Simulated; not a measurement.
# P2CO3: what a guessed cell relaxes into

The task: take a trial cell of P2CO3 to zero force and stress.

Program: an electronic-structure code. Level of theory: DFT PBE+D3(BJ), scalar-relativistic, plane waves, PAW. These are calculated values, not measurements.

## Step 1: The system as given

The structure is hexagonal, space group P6/mmm (No. 191). Conventional cell: a = 3.760 Å, b = 3.760 Å, c = 6.978 Å, α = 90.00°, β = 90.00°, γ = 120.00°. P (site symmetry 6mm) is surrounded by 1 C at 1.84 Å. C (site symmetry 6/mmm) has 2 P at 1.84 Å in its first shell of neighbours. O (site symmetry mmm) is surrounded by 4 O at 1.88 Å.

As a file:

```xyz
6
Lattice="3.7603 0.0000 0.0000 -1.8801 3.2565 0.0000 0.0000 0.0000 6.9780" Properties=species:S:1:pos:R:3 pbc="T T T"
P     0.0000    0.0000    1.8365
P     0.0000    0.0000    5.1415
C     0.0000    0.0000    0.0000
O     1.8801    0.0000    3.4890
O    -0.9401    1.6282    3.4890
O     0.9401    1.6282    3.4890
```

Recipe of the guess: random cell by space group and Wyckoff sites (P6/mmm, No. 191). Lengths come from tabulated atomic sizes and are only a guess.

## Step 2: The guess as it stands, on a coarse mesh

The input, input.yaml:

```yaml
crystal:
  lattice:
    - [3.76027497, 0.0, 0.0]
    - [-1.88013749, 3.25649365, 0.0]
    - [0.0, 0.0, 6.97803011]
  atoms:
    - { symbol: P, position: [0.0, 0.0, 0.26319025] }
    - { symbol: P, position: [0.0, 0.0, 0.73680975] }
    - { symbol: C, position: [0.0, 0.0, 0.0] }
    - { symbol: O, position: [0.5, 0.0, 0.5] }
    - { symbol: O, position: [0.0, 0.5, 0.5] }
    - { symbol: O, position: [0.5, 0.5, 0.5] }
basis:
  ecutwfc: 420
kpoints:
  mp_grid: { grid: [6, 6, 4] }
hamiltonian:
  xc: pbe
  dispersion: d3bj
scf:
  occupations: { method: gaussian, width: 0.1 }
  lower_state_search: "off"
output:
  forces: true
  stress: true
  eigenvalues: true
```

On the command line:

```bash
> dft run input.yaml --threads 1 --pin off --max-ram 2560MiB --backend cpu --events-out ev --progress --plain --runs-dir out
```

Standard output, shortened:

```text
Warning: RAYON_NUM_THREADS=1 ignored (pool sized by the plan → 1); use --threads N
[...]
Pseudopotentials: kind: paw
Pseudopotential: P, paw, valence charge 5, recommended cutoff 420 eV (normal), P.paw
Pseudopotential: C, paw, valence charge 4, recommended cutoff 420 eV (normal), C.paw
Pseudopotential: O, paw, valence charge 6, recommended cutoff 420 eV (normal), O.paw
Functional definition: PBE
[...]
Crystal: 6 atoms, lattice volume = 85.448 Å³
Basis set: ecut = 420 eV, 1655 PW (Γ), exchange–correlation on 54×54×96 points (8 copies of the dense FFT grid, shifted against one another)
Bands: 22, of which v1, the nominal top of the filled ones, is band 16 counted from 1 (15 counted from 0)
Symmetry: 24 space group operations
[...]
SCF converged after 7 iterations
Free energy (F): -3448.369795 eV
[...]
E sigma→0 (E₀):  -3448.362341 eV
Entropy (-TS):   -0.014909 eV (-2.485 meV/atom)
Fermi energy:    4.204957 eV
[...]
--- Forces (eV/Å), atoms counted from 1 ---
  atom   1  P      0.00000000     0.00000000    -5.21941252
  atom   2  P      0.00000000     0.00000000     5.21941252
  atom   3  C     -0.00000000     0.00000000     0.00000000
  atom   4  O     -0.00000000     0.00000000     0.00000000
  atom   5  O      0.00000000    -0.00000000     0.00000000
  atom   6  O      0.00000000     0.00000000     0.00000000
[...]
--- Stress (GPa, compression-positive) ---
       15.010869      -0.000000       0.000000
       -0.000000      15.010869       0.000000
        0.000000       0.000000     -24.726536
  P = ⅓ Tr σ = 1.7651 GPa (17.651 kbar)
--- Band table (eV; the first three rows and the last of 21) ---
[... band rows left out ...]
[...]
```

It took 4.8 s on 1 thread of Arm Neoverse N1, shared host; peak memory 0.33 GiB.

Read-out: pressure 1.8 GPa, largest force 5.22 eV/Å, gap on this mesh none (metal). A cheap, loose relaxation comes first.

## Step 3: Spin check on a coarse mesh

Changes to input.yaml since step 2:

```diff
@@ -8,6 +8,6 @@
     - { symbol: P, position: [0.0, 0.0, 0.73680975] }
-    - { symbol: C, position: [0.0, 0.0, 0.0] }
-    - { symbol: O, position: [0.5, 0.0, 0.5] }
-    - { symbol: O, position: [0.0, 0.5, 0.5] }
-    - { symbol: O, position: [0.5, 0.5, 0.5] }
+    - { symbol: C, position: [0.0, 0.0, 0.0], spin: 1.0 }
+    - { symbol: O, position: [0.5, 0.0, 0.5], spin: 1.0 }
+    - { symbol: O, position: [0.0, 0.5, 0.5], spin: 1.0 }
+    - { symbol: O, position: [0.5, 0.5, 0.5], spin: 1.0 }
 basis:
@@ -26 +26,4 @@
   eigenvalues: true
+  populations: true
+magnetization:
+  spin_polarized: true
```

On the command line:

```bash
> dft run input.yaml --threads 1 --pin off --max-ram 2560MiB --backend cpu --events-out ev --progress --plain --runs-dir out
```

Standard output, shortened:

```text
[...]
SCF converged after 19 iterations
Magnetization: -0.0000 μB (16.0000 up, 16.0000 down)
Absolute magnetization: 0.0000 μB (∫|ρ↑−ρ↓|, with the PAW one-centre terms)
Spin contamination: 0.0000 ħ² per cell (⟨S²⟩ above its minimum at these occupations)
[...]
        0.000000       0.000000     -24.726429
  P = ⅓ Tr σ = 1.7651 GPa (17.651 kbar)
--- Band table (eV; the first three rows and the last of 42) ---
[... band rows left out ...]
[...]
--- Löwdin populations: 6 sites ---
  site symbol       q [e]    m [muB]
     0      P      4.2884     0.0000
     1      P      4.2884     0.0000
     2      C      4.5623    -0.0000
     3      O      6.2143    -0.0000
     4      O      6.2143    -0.0000
     5      O      6.2143    -0.0000
  spilling = 0.006810 (of n_electrons = 32.000000)
```

Run time: 20 s. Hardware: 1 thread of Arm Neoverse N1, shared host; peak memory 0.37 GiB.

Per atom:

| atom | Löwdin electrons |
| --- | --- |
| P1 | 4.29 |
| P2 | 4.29 |
| C3 | 4.56 |
| O4 | 6.21 |
| O5 | 6.21 |
| O6 | 6.21 |

The Löwdin counts miss 0.22 of the 32 electrons, which the atomic orbitals do not span, so they are no charges.

The same cell is solved with trial moments on C and O. The largest site moment that stays is 0.00 μB and the cell's total 0.00 μB. The workflow keeps spin only above 0.25 μB on a site, so the next run goes without spin.

(Part 1 of 3 ends here.)
